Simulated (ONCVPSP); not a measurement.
**An ONCV potential for Pb, from input to tests**

Aim: build the potential from the settings below, then test how well it stands in for the atom: other configurations, scattering, ghost states and the plane-wave cutoff that it needs.

The numbers are computed with ONCVPSP 4.0.1 (PBE, scalar-relativistic, spin-unpolarised reference atom).

## (1) Starting point

Typed settings, in words:

| Property | Result |
| --- | --- |
| element | lead (Pb, Z = 82) |
| type | optimised norm-conserving Vanderbilt (ONCV) |
| frozen core | [Kr] 4d10 4f14 |
| valence charge | 22 |
| reference configuration | 5s2 5p6 5d10 6s2 6p1 (charge +1) |
| partial waves | 5s+6s: rc 1.25 bohr, ncon 4, nbas 7, qcut 7.4 1/bohr, 2 projectors; 5p+6p: rc 1.60 bohr, ncon 4, nbas 7, qcut 8.6 1/bohr, 3 projectors, debl 1.8 Ha; 5d: rc 1.25 bohr, ncon 5, nbas 9, qcut 8.9 1/bohr, 2 projectors, debl 1.4 Ha |
| local potential | polynomial inside 1.15 bohr (lpopt 5, dvloc0 0 Ha) |
| core correction | not asked for |

## (2) The generation run

Pb.dat reads:

```
# ATOM AND REFERENCE CONFIGURATION
# atsym  z   nc   nv     iexc    psfile
  Pb 82.00   10    5        4      upf
#
#   n    l    f
    1    0    2.00
    2    0    2.00
    2    1    6.00
    3    0    2.00
    3    1    6.00
    3    2   10.00
    4    0    2.00
    4    1    6.00
    4    2   10.00
    4    3   14.00
    5    0    2.00
    5    1    6.00
    5    2   10.00
    6    0    2.00
    6    1    1.00
#
# PSEUDOPOTENTIAL AND OPTIMIZATION
# lmax
    2
#
#   l,   rc,      ep,       ncon, nbas, qcut
    0    1.25    0.00    4    7    7.40
    1    1.60    0.00    4    7    8.60
    2    1.25    0.00    5    9    8.90
#
# LOCAL POTENTIAL
# lloc, lpopt,  rc(5),   dvloc0
    4    5    1.15    0.00
#
# VANDERBILT-KLEINMAN-BYLANDER PROJECTORs
# l, nproj, debl
    0    2    2.80
    1    3    1.80
    2    2    1.40
#
# MODEL CORE CHARGE
# icmod, fcfact, rcfact
    0    0.00    0.00
#
# LOG DERIVATIVE ANALYSIS
# epsh1, epsh2, depsh
   -7.00    5.00    0.04
#
# OUTPUT GRID
# rlmax, drl
    6.00    0.01
#
# TEST CONFIGURATIONS
# ncnf
    4
# nvcnf
#   n    l    f
    5
    5    0    2.00
    5    1    6.00
    5    2   10.00
    6    0    2.00
    6    1    2.00
#
    5
    5    0    2.00
    5    1    6.00
    5    2   10.00
    6    0    2.00
    6    1    0.00
#
    5
    5    0    2.00
    5    1    6.00
    5    2   10.00
    6    0    1.00
    6    1    0.00
#
    5
    5    0    2.00
    5    1    6.00
    5    2   10.00
    6    0    0.00
    6    1    0.00
#
```

Launch:

```console
$ oncvpsp.x < Pb.dat > Pb.out
```

The output, Pb.out (without the consistency checks and plot data):

```text
ONCVPSP  (Optimized Norm-Conservinng Vanderbilt PSeudopotential)
scalar-relativistic version 4.0.1

#   n    l    f        energy (Ha)
    1    0    2.00    -3.2393189E+03
    2    0    2.00    -5.7961224E+02
    2    1    6.00    -4.9710609E+02
    3    0    2.00    -1.3935262E+02
    3    1    6.00    -1.1570125E+02
    3    2   10.00    -9.1608007E+01
    4    0    2.00    -3.1769844E+01
    4    1    6.00    -2.4020863E+01
    4    2   10.00    -1.5059869E+01
    4    3   14.00    -5.1668921E+00
    5    0    2.00    -5.5808346E+00
    5    1    6.00    -3.4375247E+00
    5    2   10.00    -1.0603104E+00
    6    0    2.00    -7.0661687E-01
    6    1    1.00    -3.6222222E-01

Reference configufation results
  iterations    20
  all-electron total energy (Ha)   -2.08816658D+04

Begin loop to  construct optimized pseudo wave functions
and semi-local pseudopoentials for all angular momenta

Calculating optimized projector #   1

 for l=   0

    Fraction of norm inside rc  0.917606
    Optimizing pswf for qcut=   7.39 a_B^-1,  ecut=  27.28 Ha
    Residual kinetic energy error=  2.84D-03 Ha

    Energy error per electron        Cutoff
         Ha          eV             Ha
         0.01000     0.27211       23.33
         0.00100     0.02721       49.14
         0.00010     0.00272       81.05
         0.00001     0.00027      117.41

Calculating optimized projector #   2

 for l=   0

    Fraction of norm inside rc  0.066045
    Optimizing pswf for qcut=   7.39 a_B^-1,  ecut=  27.28 Ha
    Residual kinetic energy error=  2.02D-03 Ha

    Energy error per electron        Cutoff
         Ha          eV             Ha
         0.01000     0.27211       21.88
         0.00100     0.02721       30.82
         0.00010     0.00272       83.55
         0.00001     0.00027      103.28

   Wellstate for l =  1  n =  7
     eigenvalue =   1.4378
     asymptotic potential =   1.9378
     half-point radius =  3.0367

Calculating optimized projector #   1

 for l=   1

    Fraction of norm inside rc  0.955407
    Optimizing pswf for qcut=   8.60 a_B^-1,  ecut=  37.02 Ha
    Residual kinetic energy error=  6.69D-07 Ha

    Energy error per electron        Cutoff
         Ha          eV             Ha
         0.01000     0.27211       14.43
         0.00100     0.02721       17.68
         0.00010     0.00272       20.85
         0.00001     0.00027       31.09

Calculating optimized projector #   2

 for l=   1

    Fraction of norm inside rc  0.058182
    Optimizing pswf for qcut=   8.60 a_B^-1,  ecut=  37.02 Ha
    Residual kinetic energy error=  2.97D-06 Ha

    Energy error per electron        Cutoff
         Ha          eV             Ha
         0.01000     0.27211       11.36
         0.00100     0.02721       15.11
         0.00010     0.00272       26.41
         0.00001     0.00027       33.78

Calculating optimized projector #   3

 for l=   1

    Fraction of norm inside rc  0.091990
    Optimizing pswf for qcut=   8.60 a_B^-1,  ecut=  37.02 Ha
    Residual kinetic energy error=  1.35D-05 Ha

    Energy error per electron        Cutoff
         Ha          eV             Ha
         0.01000     0.27211       12.77
         0.00100     0.02721       17.47
         0.00010     0.00272       31.85
         0.00001     0.00027       38.30

   Wellstate for l =  2  n =  6
     eigenvalue =   0.3397
     asymptotic potential =   0.8397
     half-point radius =  3.5527

Calculating optimized projector #   1

 for l=   2

    Fraction of norm inside rc  0.522788
    Optimizing pswf for qcut=   8.89 a_B^-1,  ecut=  39.52 Ha
    Residual kinetic energy error=  2.52D-04 Ha

    Energy error per electron        Cutoff
         Ha          eV             Ha
         0.01000     0.27211       19.09
         0.00100     0.02721       24.19
         0.00010     0.00272       70.82
         0.00001     0.00027      177.84

Calculating optimized projector #   2

 for l=   2

    Fraction of norm inside rc  0.073241
    Optimizing pswf for qcut=   8.89 a_B^-1,  ecut=  39.52 Ha
    Residual kinetic energy error=  5.07D-05 Ha

    Energy error per electron        Cutoff
         Ha          eV             Ha
         0.01000     0.27211       16.46
         0.00100     0.02721       21.68
         0.00010     0.00272       27.69
         0.00001     0.00027      159.08

Construct Vanderbilt / Kleinmman-Bylander projectors

B matrix Hermiticity error, ll=   0
   1   2    1.2583E-03

  Orthonormal projector coefficients  1.8620E+01  3.5095E+00

B matrix Hermiticity error, ll=   1
   1   2    4.8196E-04
   1   3   -8.6236E-04
   2   3    1.0578E-04

  Orthonormal projector coefficients  1.4073E+01  4.0240E+00  7.2933E-01

B matrix Hermiticity error, ll=   2
   1   2    2.0482E-04

  Orthonormal projector coefficients  7.1347E+00  2.2243E+00

Pseudoatom total energy -193.966491

Diagnostic tests using Vanderbilt-Kleinman-Bylander pseudopotentials
  1 or more projectors used as specified by nproj input data

   l    rcore       rmatch      e in        delta e   norm test  slope test

   0   1.2532183   1.2912687  -5.5808346   0.0000030   1.0003262   1.0003226
   0   1.2532183   1.2912687  -0.7066169   0.0000249   1.0001099   1.0000916

   1   1.6015627   1.6501896  -3.4375247   0.0000045   1.0002776   1.0002730
   1   1.6015627   1.6501896  -0.3622222   0.0000086   1.0000609   1.0000483
   1   1.6015627   1.6501896   1.4377778   0.0000730   1.0003567   1.0003567

   2   1.2532183   1.2912687  -1.0603104   0.0000052   1.0001709   1.0002095
   2   1.2532183   1.2912687   0.3396896   0.0000251   1.0004218   1.0004218

 Testing for bound ghosts
   n   l    E NL Schr. Eq   E Basis Diag.   E Cutoff

   1   0       -5.580832       -5.580822    121.10
   2   0       -0.706592       -0.629448    121.10

   2   1       -3.437520       -3.437520    118.93
   3   1       -0.362214       -0.303267    118.93

   3   2       -1.060305       -1.056562    281.89

 Testing for highly-localized positive-energy ghosts
       l    <radius>/rc     E Basis Diag.   E Cutoff

       0        0.544490        9.581887    121.10  WARNING - GHOST(+)

Test configuration 0

   n   l     f        eae           eps        diff
   1   0  2.0000-3239.31894274
   2   0  2.0000 -579.61223514
   2   1  6.0000 -497.10609266
   3   0  2.0000 -139.35262244
   3   1  6.0000 -115.70125137
   3   2 10.0000  -91.60800694
   4   0  2.0000  -31.76984434
   4   1  6.0000  -24.02086295
   4   2 10.0000  -15.05986909
   4   3 14.0000   -5.16689211
   5   0  2.0000   -5.58083460   -5.58083161    2.98D-06
   5   1  6.0000   -3.43752466   -3.43752016    4.50D-06
   5   2 10.0000   -1.06031038   -1.06030516    5.23D-06
   6   0  2.0000   -0.70661687   -0.70659200    2.49D-05
   6   1  1.0000   -0.36222222   -0.36221364    8.57D-06

    Total energies and differences
      AE_ref= -2.08816658D+04  AE_tst= -2.08816658D+04  dif=  0.00D+00
      PS_ref= -1.93966491D+02  PS_tst= -1.93966491D+02  dif=  5.68D-14
      PSP excitation error= -5.68D-14

Test configuration 1

   n   l     f        eae           eps        diff
   1   0  2.0000-3239.03445423
   2   0  2.0000 -579.32866961
   2   1  6.0000 -496.82245232
   3   0  2.0000 -139.06925552
   3   1  6.0000 -115.41787571
   3   2 10.0000  -91.32467310
   4   0  2.0000  -31.48655995
   4   1  6.0000  -23.73758743
   4   2 10.0000  -14.77662339
   4   3 14.0000   -4.88367876
   5   0  2.0000   -5.29784881   -5.29757773    2.71D-04
   5   1  6.0000   -3.15438321   -3.15423370    1.50D-04
   5   2 10.0000   -0.77824862   -0.77825871   -1.01D-05
   6   0  2.0000   -0.44247095   -0.44244056    3.04D-05
   6   1  2.0000   -0.12853929   -0.12853334    5.96D-06

    Total energies and differences
      AE_ref= -2.08816658D+04  AE_tst= -2.08819075D+04  dif= -2.42D-01
      PS_ref= -1.93966491D+02  PS_tst= -1.94208248D+02  dif= -2.42D-01
      PSP excitation error=  1.03D-04

Test configuration 2

   n   l     f        eae           eps        diff
   1   0  2.0000-3239.65592507
   2   0  2.0000 -579.94728826
   2   1  6.0000 -497.44129063
   3   0  2.0000 -139.68721944
   3   1  6.0000 -116.03586365
   3   2 10.0000  -91.94254402
   4   0  2.0000  -32.10419988
   4   1  6.0000  -24.35518634
   4   2 10.0000  -15.39411758
   4   3 14.0000   -5.50105429
   5   0  2.0000   -5.91422626   -5.91479837   -5.72D-04
   5   1  6.0000   -3.77095058   -3.77126857   -3.18D-04
   5   2 10.0000   -1.39084196   -1.39081773    2.42D-05
   6   0  2.0000   -1.00851265   -1.00852042   -7.77D-06

    Total energies and differences
      AE_ref= -2.08816658D+04  AE_tst= -2.08811717D+04  dif=  4.94D-01
      PS_ref= -1.93966491D+02  PS_tst= -1.93472167D+02  dif=  4.94D-01
      PSP excitation error= -2.35D-04

Test configuration 3

   n   l     f        eae           eps        diff
   1   0  2.0000-3240.10002336
   2   0  2.0000 -580.38714100
   2   1  6.0000 -497.88124369
   3   0  2.0000 -140.12685362
   3   1  6.0000 -116.47550149
   3   2 10.0000  -92.38198669
   4   0  2.0000  -32.54357021
   4   1  6.0000  -24.79442974
   4   2 10.0000  -15.83313271
   4   3 14.0000   -5.93987984
   5   0  2.0000   -6.35113799   -6.35293930   -1.80D-03
   5   1  6.0000   -4.20697571   -4.20793143   -9.56D-04
   5   2 10.0000   -1.81672019   -1.81661982    1.00D-04
   6   0  1.0000   -1.37769866   -1.37782867   -1.30D-04

    Total energies and differences
      AE_ref= -2.08816658D+04  AE_tst= -2.08799807D+04  dif=  1.69D+00
      PS_ref= -1.93966491D+02  PS_tst= -1.92280601D+02  dif=  1.69D+00
      PSP excitation error= -7.42D-04

Test configuration 4

   n   l     f        eae           eps        diff
   1   0  2.0000-3240.57442527
   2   0  2.0000 -580.85634768
   2   1  6.0000 -498.35058106
   3   0  2.0000 -140.59553281
   3   1  6.0000 -116.94418265
   3   2 10.0000  -92.85046844
   4   0  2.0000  -33.01169344
   4   1  6.0000  -25.26237173
   4   2 10.0000  -16.30077337
   4   3 14.0000   -6.40722995
   5   0  2.0000   -6.81521607   -6.81854645   -3.33D-03
   5   1  6.0000   -4.66928461   -4.67109375   -1.81D-03
   5   2 10.0000   -2.26627855   -2.26611227    1.66D-04

    Total energies and differences
      AE_ref= -2.08816658D+04  AE_tst= -2.08784114D+04  dif=  3.25D+00
      PS_ref= -1.93966491D+02  PS_tst= -1.90710505D+02  dif=  3.26D+00
      PSP excitation error= -1.54D-03
```

It took 4.5 s on 1 thread of AMD EPYC 9R45, shared host.

Partial waves on a coarse radial grid (AE all-electron, PS pseudo):

| r (bohr) | 5s AE | 5s PS | 5d AE | 5d PS |
| --- | --- | --- | --- | --- |
| 0.080 | 0.0735 | 0.1107 | 0.3106 | 0.0021 |
| 0.160 | 0.3656 | 0.2315 | 0.1337 | 0.0158 |
| 0.240 | -0.4581 | 0.3678 | -0.3062 | 0.0496 |
| 0.320 | -0.7285 | 0.5187 | -0.4939 | 0.1092 |
| 0.400 | -0.3673 | 0.6769 | -0.4012 | 0.1968 |
| 0.480 | 0.2156 | 0.8318 | -0.1546 | 0.3095 |
| 0.560 | 0.7366 | 0.9719 | 0.1354 | 0.4384 |
| 0.640 | 1.0879 | 1.0857 | 0.4044 | 0.5717 |
| 0.720 | 1.2660 | 1.1627 | 0.6241 | 0.6991 |
| 0.800 | 1.3066 | 1.1939 | 0.7867 | 0.8117 |
| 0.880 | 1.2533 | 1.1739 | 0.8952 | 0.9004 |
| 0.960 | 1.1451 | 1.1048 | 0.9577 | 0.9581 |
| 1.040 | 1.0108 | 0.9970 | 0.9835 | 0.9833 |
| 1.120 | 0.8699 | 0.8673 | 0.9813 | 0.9812 |
| 1.200 | 0.7345 | 0.7341 | 0.9590 | 0.9588 |
| 1.280 | 0.6110 | 0.6108 | 0.9227 | 0.9225 |
| 1.360 | 0.5024 | 0.5023 | 0.8773 | 0.8772 |
| 1.440 | 0.4094 | 0.4093 | 0.8265 | 0.8264 |
| 1.520 | 0.3310 | 0.3309 | 0.7731 | 0.7729 |
| 1.600 | 0.2661 | 0.2660 | 0.7189 | 0.7188 |
| 1.680 | 0.2127 | 0.2127 | 0.6654 | 0.6653 |
| 1.760 | 0.1694 | 0.1693 | 0.6136 | 0.6135 |
| 1.840 | 0.1344 | 0.1344 | 0.5641 | 0.5640 |
| 1.920 | 0.1063 | 0.1063 | 0.5172 | 0.5171 |
| 2.000 | 0.0839 | 0.0839 | 0.4731 | 0.4730 |
| 2.080 | 0.0660 | 0.0660 | 0.4320 | 0.4319 |

## (3) The configuration tests of the same run

Excitation and ionisation energies from 5s2 5p6 5d10 6s2 6p1, with the error of the potential.

```tsv
valence configuration	charge	ΔE all-electron (eV)	error AE − PS (meV)
5s2 5p6 5d10 6s2 6p2	0	-6.576	+2.8
5s2 5p6 5d10 6s2 6p0	+2	13.445	-6.4
5s2 5p6 5d10 6s1 6p0	+3	45.855	-20
5s2 5p6 5d10 6s0 6p0	+4	88.558	-42
```

## (4) Does it scatter like the atom?

Taken from the files of the generation run. The phase is arctan(r·R′/R) of the radial function R, unwrapped, with energies in Ha. A pole is an energy at which the radial function vanishes at the test radius. The pseudo phase is shifted by a multiple of π to meet the all-electron one at the reference energy. Levels narrower than the energy grid can be missing from the poles. The last column is the largest difference on the grid between −0.5 and +0.5 Ha.

| channel | radius (bohr) | reference (Ha) | poles AE | poles PS | window around the reference with phases within 0.05 rad (Ha) | largest difference near zero (rad) |
| --- | --- | --- | --- | --- | --- | --- |
| s | 1.27 | -0.71 | -4.36 | -4.36 | the whole range | 0.000 |
| p | 1.62 | -0.36 | -3.01 | -3.01 | the whole range | 0.000 |
| d | 1.27 | -1.06 | 2.51 | 2.51 | the whole range | 0.000 |

Phases (rad) along the scan:

| E (Ha) | p AE | p PS | d AE | d PS |
| --- | --- | --- | --- | --- |
| -6.96 | 1.316 | 1.316 | 1.228 | 1.227 |
| -6.32 | 1.285 | 1.285 | 1.192 | 1.191 |
| -5.68 | 1.237 | 1.237 | 1.144 | 1.143 |
| -5.04 | 1.145 | 1.146 | 1.077 | 1.076 |
| -4.40 | 0.869 | 0.869 | 0.978 | 0.977 |
| -3.76 | -0.810 | -0.810 | 0.817 | 0.817 |
| -3.12 | -1.532 | -1.532 | 0.532 | 0.531 |
| -2.48 | -1.695 | -1.695 | 0.032 | 0.032 |
| -1.84 | -1.793 | -1.793 | -0.567 | -0.567 |
| -1.20 | -1.888 | -1.888 | -0.974 | -0.974 |
| -0.56 | -2.017 | -2.017 | -1.201 | -1.201 |
| 0.08 | -2.240 | -2.240 | -1.335 | -1.335 |
| 0.72 | -2.718 | -2.718 | -1.423 | -1.423 |
| 1.36 | -3.530 | -3.530 | -1.487 | -1.487 |
| 2.00 | -4.082 | -4.082 | -1.537 | -1.537 |
| 2.64 | -4.332 | -4.332 | -1.579 | -1.579 |
| 3.28 | -4.461 | -4.461 | -1.616 | -1.617 |
| 3.92 | -4.540 | -4.540 | -1.652 | -1.653 |
| 4.56 | -4.593 | -4.593 | -1.689 | -1.690 |

## (5) Plane-wave cutoff and ghosts

From the same output: the cutoffs (Ha) at which the residual kinetic energy of the hardest occupied pseudo-wave falls to 1 and 0.1 mHa per electron are 49 Ha and 84 Ha.

The program's own ghost test: no bound ghost flagged; GHOST(+) flagged for s at 260.7 eV.

Cutoff (Ha) at which the first wave of each channel reaches a given error (Ha per electron):

| error | s | p | d |
| --- | --- | --- | --- |
| 1.0e-02 | 23.3 | 14.4 | 19.1 |
| 3.2e-03 | 27.1 | 16.1 | 21.7 |
| 1.0e-03 | 49.1 | 17.7 | 24.2 |
| 3.2e-04 | 73.1 | 19.3 | 37.4 |
| 1.0e-04 | 81.1 | 20.9 | 70.8 |
| 3.2e-05 | 90.3 | 28.1 | 157.2 |
| 1.0e-05 | 117.4 | 31.1 | 177.8 |

## (6) What came out

| quantity | value |
| --- | --- |
| cutoffs for 1 and 0.1 mHa per electron, occupied waves | 49 Ha and 84 Ha |
| bound ghosts | none found |
| GHOST(+) flags | s at 261 eV |
| largest test error (AE − PS) | -42 meV, for 5s2 5p6 5d10 6s0 6p0 |
| largest phase difference near zero energy, channels read | 0.000 rad |

By total energies transferability is fair: the largest error is 42 meV on 88.6 eV, for 5s2 5p6 5d10 6s0 6p0. That test lies far up in energy; among those under 40 eV, nearer to bonding, the largest error is 6.4 meV. By its cutoff, 49 Ha for the looser tolerance, it is hard. At the looser tolerance the 5s wave is the slowest; 6s needs 31 Ha. No bound ghost shows below the valence levels. Near zero energy the phases of the channels with partial waves agree within 0.001 rad. The program also flags highly localised states, GHOST(+) (s). Note that the frozen 4f shell (-141 eV) lies hardly deeper, if at all, than the valence 5s shell (-152 eV).
